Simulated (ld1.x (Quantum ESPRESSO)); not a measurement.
**Pseudopotential generation for holmium: PAW, PBE**

Aim: build the potential from the settings below, then test how well it stands in for the atom: other configurations, scattering, ghost states and the plane-wave cutoff that it needs.

Program: ld1.x (Quantum ESPRESSO) 7.5. Reference atom: PBE, scalar-relativistic, spherical and spin-unpolarised. All values are calculated.

### Step 1. Starting point

Typed settings, in words:

| Item | Value |
| --- | --- |
| element | holmium (Ho, Z = 67) |
| type | PAW |
| frozen core | [Kr] 4d10 |
| valence charge | 21 |
| reference configuration | 4f11 5s2 5p6 5d0 6s2 6p0 |
| partial waves | 5s (bound): rcut 1.75, rcutus 1.85 bohr; 6s (bound): rcut 1.75, rcutus 1.85 bohr; 5p (bound): rcut 2.55, rcutus 3.20 bohr; 6p (bound, empty): rcut 2.55, rcutus 3.20 bohr; 5d (bound, empty): rcut 3.30, rcutus 3.80 bohr; 5d channel at 2.15 Ry: rcut 3.30, rcutus 3.80 bohr; 4f (bound): rcut 0.85, rcutus 1.15 bohr; 4f channel at 0.15 Ry: rcut 0.85, rcutus 1.15 bohr |
| local potential | all-electron potential smoothed inside 1.75 bohr (lloc = -1) |
| core correction | Bessel-smoothed model core, default radius (core density twice the valence density) |
| augmentation charge | PSQ, radius 0.65 bohr |

An earlier all-electron run gives the scale for the radii.

All-electron outer shells of the reference configuration (PBE, scalar-relativistic, ld1.x):

```csv
shell,level (eV),outermost node (bohr),outermost maximum (bohr)
4p,-302.99,0.27,0.51
4d,-159.15,0.25,0.53
5s,-50.38,0.61,1.14
5p,-25.87,0.66,1.29
6s,-3.79,1.55,3.43
4f,-3.14,–,0.53
6p,-1.15,1.90,4.75
5d,-1.04,0.75,2.11
```

### Step 2. Generating the potential

Ho.in reads:

```
 &input
   title='Ho', zed=67., rel=1, dft='PBE', iswitch=3,
   config='[Xe] 4f11 5d0 6s2 6p0',
   nld=4, rlderiv=4.10, eminld=-6.0, emaxld=5.0, deld=0.02
 /
 &inputp
   pseudotype=3, lpaw=.true., tm=.true., lloc=-1, rcloc=1.75,
   nlcc=.true., new_core_ps=.true.,
   which_augfun='PSQ', rmatch_augfun=0.65,
   file_pseudopw='Ho.UPF', file_wfcaegen='ae.wfc', file_wfcncgen='nc.wfc', file_beta='beta', file_chi='chi', file_wfcusgen='us.wfc'
 /
8
5S  1  0   2.00   0.00  1.75  1.85  0.0
6S  2  0   2.00   0.00  1.75  1.85  0.0
5P  2  1   6.00   0.00  2.55  3.20  0.0
6P  3  1   0.00   0.00  2.55  3.20  0.0
5D  3  2   0.00   0.00  3.30  3.80  0.0
5D  3  2   0.00   2.15  3.30  3.80  0.0
4F  4  3  11.00   0.00  0.85  1.15  0.0
4F  4  3   0.00   0.15  0.85  1.15  0.0
 &test
   configts(1)='4f11 5s2 5p6 5d0 6s2 6p0'
 /
```

The run is started by

```bash
ld1.x < Ho.in > Ho.out
```

The output, Ho.out (without the banner and most projector matrices):

```text
     Program LD1 v.7.5
     --------------------------- All-electron run ----------------------------

     Ho
     scalar relativistic calculation

     atomic number is 67.00
     dft =PBE   lsd =0 sic =0 latt =0  beta=0.20 tr2=1.0E-14
     Exchange-correlation= PBE
                           (   1   4   3   4   0   0   0)
     mesh =1265 r(mesh) =  99.01857 a.u. xmin = -7.00 dx = 0.01250
     1 Ry =  13.60569312 eV, c = 137.03599908

     n l     nl                  e(Ry)          e(Ha)          e(eV)
     1 0     1S 1( 2.00)     -4079.2450     -2039.6225    -55500.9551
     2 0     2S 1( 2.00)      -682.3114      -341.1557     -9283.3201
     2 1     2P 1( 6.00)      -604.4129      -302.2064     -8223.4560
     3 0     3S 1( 2.00)      -152.3901       -76.1951     -2073.3734
     3 1     3P 1( 6.00)      -128.5900       -64.2950     -1749.5567
     4 0     4S 1( 2.00)       -30.0998       -15.0499      -409.5280
     4 1     4P 1( 6.00)       -22.2694       -11.1347      -302.9907
     3 2     3D 1(10.00)       -98.4148       -49.2074     -1339.0017
     5 0     5S 1( 2.00)        -3.7025        -1.8513       -50.3753
     5 1     5P 1( 6.00)        -1.9011        -0.9505       -25.8656
     4 2     4D 1(10.00)       -11.6975        -5.8488      -159.1532
     4 3     4F 1(11.00)        -0.2309        -0.1155        -3.1421
     5 2     5D 1( 0.00)        -0.0766        -0.0383        -1.0416
     6 0     6S 1( 2.00)        -0.2784        -0.1392        -3.7880
     6 1     6P 1( 0.00)        -0.0843        -0.0421        -1.1463

     final scf error:  9.4E-15 reached in  24 iterations

     Etot =  -25232.704068 Ry,  -12616.352034 Ha, -343308.428208 eV

     Ekin =   27292.082600 Ry,   13646.041300 Ha,  371327.700541 eV
     Encl =  -61840.447780 Ry,  -30920.223890 Ha, -841382.155079 eV
     Eh   =    9856.161961 Ry,    4928.080980 Ha,  134099.915006 eV
     Exc  =    -540.500848 Ry,    -270.250424 Ha,   -7353.888677 eV

     normalization and overlap integrals

     s(1S/1S) =  1.000000  <r> =   0.0207  <r2> =    0.0006  r(max) =   0.0132
     s(2S/2S) =  1.000000  <r> =   0.0881  <r2> =    0.0092  r(max) =   0.0749
     s(2P/2P) =  1.000000  <r> =   0.0781  <r2> =    0.0074  r(max) =   0.0605
     s(3S/3S) =  1.000000  <r> =   0.2298  <r2> =    0.0604  r(max) =   0.2113
     s(3P/3P) =  1.000000  <r> =   0.2289  <r2> =    0.0607  r(max) =   0.2086
     s(4S/4S) =  1.000000  <r> =   0.5188  <r2> =    0.3038  r(max) =   0.4821
     s(4P/4P) =  1.000000  <r> =   0.5501  <r2> =    0.3443  r(max) =   0.5068
     s(3D/3D) =  1.000000  <r> =   0.2079  <r2> =    0.0507  r(max) =   0.1687
     s(5S/5S) =  1.000000  <r> =   1.2768  <r2> =    1.8375  r(max) =   1.1420
     s(5P/5P) =  1.000000  <r> =   1.5214  <r2> =    2.6430  r(max) =   1.2941
     s(4D/4D) =  1.000000  <r> =   0.5964  <r2> =    0.4131  r(max) =   0.5261
     s(4F/4F) =  1.000001  <r> =   0.8561  <r2> =    1.0316  r(max) =   0.5261
     s(5D/5D) =  1.000000  <r> =   3.5967  <r2> =   16.9538  r(max) =   2.1071
     s(6S/6S) =  1.000000  <r> =   4.0657  <r2> =   18.8738  r(max) =   3.4308
     s(6P/6P) =  1.000000  <r> =   5.9222  <r2> =   40.6555  r(max) =   4.7484

     ------------------------ End of All-electron run ------------------------

     --------------------- Generating PAW atomic setup --------------------

      Generating local potential from pseudized AE potential:
      Matching radius rcloc =   1.7500

      Local pseudo, rcloc= 1.769 Estimated cut-off energy=     8.02 Ry

      Computing core charge for nlcc:

       r > 0.71 : true rho core
      Core charge pseudized with two Bessel functions
      Integrated core pseudo-charge :  27.28
      Wfc-us  5S rcutus= 1.859  Estimated cut-off energy=    15.49 Ry
      Wfc-us  6S rcutus= 1.859  Estimated cut-off energy=    30.06 Ry
      Wfc-us  5P rcutus= 3.223  Estimated cut-off energy=     8.58 Ry
      Wfc-us  6P rcutus= 3.223  Estimated cut-off energy=    16.09 Ry
      Wfc-us  5D rcutus= 3.839  Estimated cut-off energy=     7.73 Ry
      Wfc-us  5D rcutus= 3.839  Estimated cut-off energy=     9.14 Ry
      Wfc-us  4F rcutus= 1.156  Estimated cut-off energy=   118.19 Ry
      Wfc-us  4F rcutus= 1.156  Estimated cut-off energy=   121.60 Ry

     Required augmentation: PSQ   radius:    0.650000

     Q pseudized with Bessel functions
     Expected ecutrho=    1247.3407 due to l1=  3   l2=  3

     Estimated PAW energy = -829.597169 Ryd

     The PAW screened D coefficients
     8.57166     2.80936     0.00000     0.00000     0.00000     0.00000
     0.00000     0.00000
     2.80936     0.90515     0.00000     0.00000     0.00000     0.00000
     0.00000     0.00000
     0.00000     0.00000    -1.24058     0.83074     0.00000     0.00000
     0.00000     0.00000
     0.00000     0.00000     0.83074     1.11778     0.00000     0.00000
     0.00000     0.00000
     0.00000     0.00000     0.00000     0.00000    -0.06756     0.05804
     0.00000     0.00000
     0.00000     0.00000     0.00000     0.00000     0.05804     0.29993
     0.00000     0.00000
     0.00000     0.00000     0.00000     0.00000     0.00000     0.00000
    -5.09539    -2.78395
     0.00000     0.00000     0.00000     0.00000     0.00000     0.00000
    -2.78395    -1.51974

     The PAW descreened D coefficients (US)
     0.18157    -0.21250     0.00000     0.00000     0.00000     0.00000
     0.00000     0.00000
    -0.21250    -0.18757     0.00000     0.00000     0.00000     0.00000
     0.00000     0.00000
     0.00000     0.00000     3.12995     0.00443     0.00000     0.00000
     0.00000     0.00000
     0.00000     0.00000     0.00443    -2.22841     0.00000     0.00000
     0.00000     0.00000
     0.00000     0.00000     0.00000     0.00000     0.82312     0.86953
     0.00000     0.00000
     0.00000     0.00000     0.00000     0.00000     0.86953     0.84490
     0.00000     0.00000
     0.00000     0.00000     0.00000     0.00000     0.00000     0.00000
     1.48384     1.01953
     0.00000     0.00000     0.00000     0.00000     0.00000     0.00000
     1.01953     0.67893

     ------------------- End of pseudopotential generation -------------------

     [... the all-electron block is printed once more ...]


     Computing logarithmic derivative in   4.11269
     Computing logarithmic derivative in   4.11269
     Computing the partial wave expansion
     R is outside the sphere for l=    0 j= 0.00
     R is outside the sphere for l=    0 j= 0.00
     R is outside the sphere for l=    1 j= 0.00
     R is outside the sphere for l=    1 j= 0.00
     R is outside the sphere for l=    2 j= 0.00
     R is outside the sphere for l=    2 j= 0.00
     R is outside the sphere for l=    3 j= 0.00
     R is outside the sphere for l=    3 j= 0.00

     ---------------------- Testing the pseudopotential ----------------------

     Ho
     scalar relativistic calculation

     atomic number is 67.00   valence charge is 21.00
     dft = SLA  PW   PBX  PBC   lsd =0 sic =0 latt =0  beta=0.20 tr2=1.0E-14
     mesh =1265 r(mesh) =  99.01857 xmin = -7.00 dx = 0.01250

     n l     nl             e AE (Ry)        e PS (Ry)    De AE-PS (Ry)
     4 3     4F   1(11.00)       -0.23094       -0.23126        0.00032
     1 0     5S   1( 2.00)       -3.70252       -3.70274        0.00022
     2 1     5P   1( 6.00)       -1.90109       -1.90129        0.00020
     3 2     5D   1( 0.00)       -0.07655       -0.07664        0.00009
     2 0     6S   1( 2.00)       -0.27842       -0.27847        0.00006
     3 1     6P   1( 0.00)       -0.08425       -0.08427        0.00002

     eps = 2.7E-15  iter = 10

     Etot =  -25232.704068 Ry,  -12616.352034 Ha, -343308.428208 eV
     Etotps =  -829.597180 Ry,    -414.798590 Ha,  -11287.244642 eV

     Ekin =     636.407530 Ry,     318.203765 Ha,    8658.765555 eV
     Encl =   -1251.869222 Ry,    -625.934611 Ha,  -17032.548466 eV
     Ehrt =     326.364578 Ry,     163.182289 Ha,    4440.416300 eV
     Ecxc =    -540.500066 Ry,    -270.250033 Ha,   -7353.878031 eV
     (Ecc =    -110.300746 Ry,     -55.150373 Ha,   -1500.718096 eV)

     ---------------------- End of pseudopotential test ----------------------
```

It took 2.9 s on 1 thread of Intel Xeon 6975P-C, shared host. (Generation and the later configuration tests together.)

All-electron and pseudo partial waves u(r) = r·R(r), from the program's wave files:

| r (bohr) | 6s AE | 6s PS | 5d AE | 5d PS |
| --- | --- | --- | --- | --- |
| 0.190 | -0.0955 | -0.1730 | 0.0838 | 0.0007 |
| 0.380 | 0.1445 | -0.3109 | -0.1774 | 0.0052 |
| 0.570 | 0.0347 | -0.3888 | -0.1549 | 0.0170 |
| 0.760 | -0.1596 | -0.3985 | 0.0126 | 0.0384 |
| 0.950 | -0.2446 | -0.3475 | 0.1834 | 0.0704 |
| 1.140 | -0.2208 | -0.2540 | 0.3163 | 0.1125 |
| 1.330 | -0.1321 | -0.1381 | 0.4084 | 0.1629 |
| 1.520 | -0.0161 | -0.0157 | 0.4672 | 0.2185 |
| 1.710 | 0.1030 | 0.1032 | 0.5014 | 0.2757 |
| 1.900 | 0.2123 | 0.2123 | 0.5182 | 0.3305 |
| 2.090 | 0.3060 | 0.3060 | 0.5234 | 0.3791 |
| 2.280 | 0.3826 | 0.3826 | 0.5209 | 0.4188 |
| 2.470 | 0.4425 | 0.4425 | 0.5135 | 0.4477 |
| 2.660 | 0.4873 | 0.4873 | 0.5031 | 0.4654 |
| 2.850 | 0.5192 | 0.5192 | 0.4909 | 0.4724 |
| 3.040 | 0.5399 | 0.5399 | 0.4777 | 0.4706 |
| 3.230 | 0.5513 | 0.5513 | 0.4640 | 0.4622 |
| 3.420 | 0.5549 | 0.5549 | 0.4499 | 0.4499 |
| 3.610 | 0.5518 | 0.5518 | 0.4355 | 0.4356 |
| 3.800 | 0.5432 | 0.5432 | 0.4208 | 0.4208 |
| 3.990 | 0.5301 | 0.5301 | 0.4059 | 0.4059 |
| 4.180 | 0.5134 | 0.5134 | 0.3908 | 0.3908 |
| 4.370 | 0.4939 | 0.4939 | 0.3756 | 0.3756 |
| 4.560 | 0.4723 | 0.4723 | 0.3603 | 0.3603 |
| 4.750 | 0.4494 | 0.4494 | 0.3451 | 0.3451 |
| 4.940 | 0.4256 | 0.4256 | 0.3301 | 0.3301 |

### Step 3. Testing the new file in other configurations

Ho.test.in reads:

```
 &input
   title='Ho', zed=67., rel=1, dft='PBE', iswitch=2,
   config='[Xe] 4f11 5d0 6s2 6p0'
 /
 &test
   file_pseudo='Ho.UPF', nconf=8,
   configts(1)='4f11 5s2 5p6 5d0 6s2 6p0',
   configts(2)='4f11 5s2 5p6 5d0 6s1 6p0',
   configts(3)='4f11 5s2 5p6 5d0 6s0 6p0',
   configts(4)='4f10 5s2 5p6 5d0 6s0 6p0',
   configts(5)='4f11 5s2 5p6 5d1 6s1 6p0',
   configts(6)='4f12 5s2 5p6 5d0 6s0 6p0',
   configts(7)='4f10 5s2 5p6 5d1 6s2 6p0',
   configts(8)='4f11 5s2 5p6 5d0.5 6s1.5 6p0'
 /
```

The run is started by

```bash
ld1.x < Ho.test.in > Ho.test.out
```

Ho.test.out, the pseudopotential blocks:

```text
     ---------------------- Testing the pseudopotential ----------------------

     Ho
     scalar relativistic calculation

     atomic number is 67.00   valence charge is 21.00
     dft =SLA  PW   PBX  PBC   lsd =0 sic =0 latt =0  beta=0.20 tr2=1.0E-14
     mesh =1265 r(mesh) =  99.01857 xmin = -7.00 dx = 0.01250

     n l     nl             e AE (Ry)        e PS (Ry)    De AE-PS (Ry)
     4 3     4F   1(11.00)       -0.23094       -0.23126        0.00032
     1 0     5S   1( 2.00)       -3.70252       -3.70274        0.00022
     2 1     5P   1( 6.00)       -1.90109       -1.90129        0.00020
     3 2     5D   1( 0.00)       -0.07655       -0.07664        0.00009
     2 0     6S   1( 2.00)       -0.27842       -0.27847        0.00006
     3 1     6P   1( 0.00)       -0.08425       -0.08427        0.00002

     eps = 2.7E-15  iter = 10

     Etot =  -25232.704068 Ry,  -12616.352034 Ha, -343308.428208 eV
     Etotps =  -829.597180 Ry,    -414.798590 Ha,  -11287.244642 eV

     Ekin =     636.407530 Ry,     318.203765 Ha,    8658.765555 eV
     Encl =   -1251.869222 Ry,    -625.934611 Ha,  -17032.548466 eV
     Ehrt =     326.364578 Ry,     163.182289 Ha,    4440.416300 eV
     Ecxc =    -540.500066 Ry,    -270.250033 Ha,   -7353.878031 eV
     (Ecc =    -110.300746 Ry,     -55.150373 Ha,   -1500.718096 eV)

     ---------------------- End of pseudopotential test ----------------------

     ---------------------- Testing the pseudopotential ----------------------

     Ho
     [...]
     n l     nl             e AE (Ry)        e PS (Ry)    De AE-PS (Ry)
     4 3     4F   1(11.00)       -0.70925       -0.71216        0.00291
     1 0     5S   1( 2.00)       -4.18590       -4.18858        0.00268
     2 1     5P   1( 6.00)       -2.38334       -2.38552        0.00218
     3 2     5D   1( 0.00)       -0.49731       -0.49815        0.00084
     2 0     6S   1( 1.00)       -0.65789       -0.65808        0.00020
     3 1     6P   1( 0.00)       -0.40079       -0.40271        0.00192

     eps = 5.2E-15  iter = 14

     Etot =  -25232.240386 Ry,  -12616.120193 Ha, -343302.119494 eV
     Etotps =  -829.133264 Ry,    -414.566632 Ha,  -11280.932752 eV
     dEtot_ae =       0.463682 Ry
     dEtot_ps =       0.463915 Ry,   Delta E=      -0.000233 Ry

     [...]
     ---------------------- End of pseudopotential test ----------------------

     ---------------------- Testing the pseudopotential ----------------------

     Ho
     [...]
     n l     nl             e AE (Ry)        e PS (Ry)    De AE-PS (Ry)
     4 3     4F   1(11.00)       -1.26996       -1.28967        0.01971  !
     1 0     5S   1( 2.00)       -4.75287       -4.76905        0.01618  !
     2 1     5P   1( 6.00)       -2.94598       -2.95922        0.01325  !
     3 2     5D   1( 0.00)       -0.99377       -1.00044        0.00667  !
     2 0     6S   1( 0.00)       -1.08035       -1.08304        0.00269
     3 1     6P   1( 0.00)       -0.75086       -0.76739        0.01653  !

     eps = 9.4E-15  iter = 16

     Etot =  -25231.372311 Ry,  -12615.686156 Ha, -343290.308738 eV
     Etotps =  -828.263719 Ry,    -414.131859 Ha,  -11269.101981 eV
     dEtot_ae =       1.331757 Ry
     dEtot_ps =       1.333461 Ry,   Delta E=      -0.001704 Ry

     [...]
     ---------------------- End of pseudopotential test ----------------------
```

5 tests gave no usable energy difference (4f10 5s2 5p6 5d0 6s0 6p0; 4f11 5s2 5p6 5d1 6s1 6p0; 4f12 5s2 5p6 5d0 6s0 6p0; 4f10 5s2 5p6 5d1 6s2 6p0; others); the test run stopped with "negative rho".

Energies count from the reference configuration 4f11 5s2 5p6 5d0 6s2 6p0; the error is all-electron less pseudo.

```csv
valence configuration,charge,ΔE all-electron (eV),error AE − PS (meV)
4f11 5s2 5p6 5d0 6s1 6p0,+1,6.309,-3.2
4f11 5s2 5p6 5d0 6s0 6p0,+2,18.119,-23
```

### Step 4. Scattering by logarithmic derivatives

Taken from the files of the generation run. The phase is arctan(r·u′/u) with u = r·R, unwrapped, with energies in Ry. A pole is an energy at which the radial function vanishes at the test radius. The pseudo phase is shifted by a multiple of π to meet the all-electron one at the reference energy. Levels narrower than the energy grid can be missing from the poles. Left out: p, where the overlap operator is not positive , so their phases aren't trusted. The last column is the largest difference on the grid between −1 and +1 Ry.

| channel | radius (bohr) | reference (Ry) | poles AE | poles PS | window around the reference with phases within 0.05 rad (Ry) | largest difference near zero (rad) |
| --- | --- | --- | --- | --- | --- | --- |
| s | 4.11 | -0.28 | -3.71, 0.37, 3.79 | -3.71, 0.36, 2.24, 4.81 | below 1.2 | 0.008 |
| d | 4.11 | -0.08 | 0.16, 2.47 | 0.16, 2.46 | below 1.0 | 0.015 |
| f | 4.11 | -0.23 | -0.23, 1.83, 4.67 | -0.23, 1.83, 4.68 | the whole range | 0.001 |

Phases (rad) along the scan:

| E (Ry) | d AE | d PS | s AE | s PS |
| --- | --- | --- | --- | --- |
| -6.00 | 1.471 | 1.471 | 1.468 | 1.468 |
| -5.48 | 1.466 | 1.466 | 1.462 | 1.462 |
| -4.96 | 1.461 | 1.461 | 1.456 | 1.456 |
| -4.44 | 1.455 | 1.455 | 1.449 | 1.449 |
| -3.92 | 1.447 | 1.447 | 1.439 | 1.439 |
| -3.40 | 1.438 | 1.438 | -1.712 | -1.712 |
| -2.88 | 1.426 | 1.426 | -1.728 | -1.728 |
| -2.36 | 1.411 | 1.410 | -1.748 | -1.748 |
| -1.84 | 1.388 | 1.388 | -1.781 | -1.781 |
| -1.32 | 1.353 | 1.353 | -1.841 | -1.841 |
| -0.80 | 1.282 | 1.281 | -2.014 | -2.014 |
| -0.28 | 0.917 | 0.915 | -3.741 | -3.741 |
| 0.24 | -1.648 | -1.651 | -4.660 | -4.661 |
| 0.76 | -2.058 | -2.072 | -4.824 | -4.832 |
| 1.28 | -4.041 | -4.061 | -5.003 | -5.084 |
| 1.80 | -4.565 | -4.566 | -5.971 | -7.432 |
| 2.32 | -4.689 | -4.689 | -7.531 | -7.898 |
| 2.84 | -4.766 | -4.768 | -7.736 | -8.818 |
| 3.36 | -4.854 | -4.868 | -7.813 | -10.770 |
| 3.88 | -5.088 | -5.251 | -7.862 | -10.909 |
| 4.40 | -7.082 | -7.482 | -7.905 | -10.965 |
| 4.92 | -7.664 | -7.741 | -7.958 | -11.002 |

### Step 5. Plane-wave convergence, by spherical Bessel functions

This step uses the generator's waves and projectors in a separate script. Basis: spherical Bessel functions vanishing at 20 bohr, q² up to the cutoff; potential fixed at the reference.

No cutoffs are read. The overlap operator is not positive in p (lowest eigenvalue -0.944), so the test is not defined there. The ghost test is not conclusive.

### Step 6. Outcome

| quantity | value |
| --- | --- |
| cutoffs | not determined |
| bound ghosts | not determined |
| largest test error (AE − PS) | -23 meV, for 4f11 5s2 5p6 5d0 6s0 6p0 (5 tests unsolved) |
| largest phase difference near zero energy, channels read | 0.015 rad |
| lowest eigenvalue of the overlap (Bessel basis) | -0.944 (p) |
| density cutoff estimated by the generator | 1247 Ry |

The overlap operator is not positive definite in p, so a plane-wave run would break down once the basis is large enough. The worst unpolarised test, 4f11 5s2 5p6 5d0 6s0 6p0, is off by 23 meV on 18.1 eV; by total energies transferability rates as good where solved. The test run broke off, so later configurations gave nothing; the verdict rests on few tests. No cutoffs are read. Ghosts could not be judged. Near zero energy the phases of the channels with partial waves that could be evaluated agree within 0.015 rad.
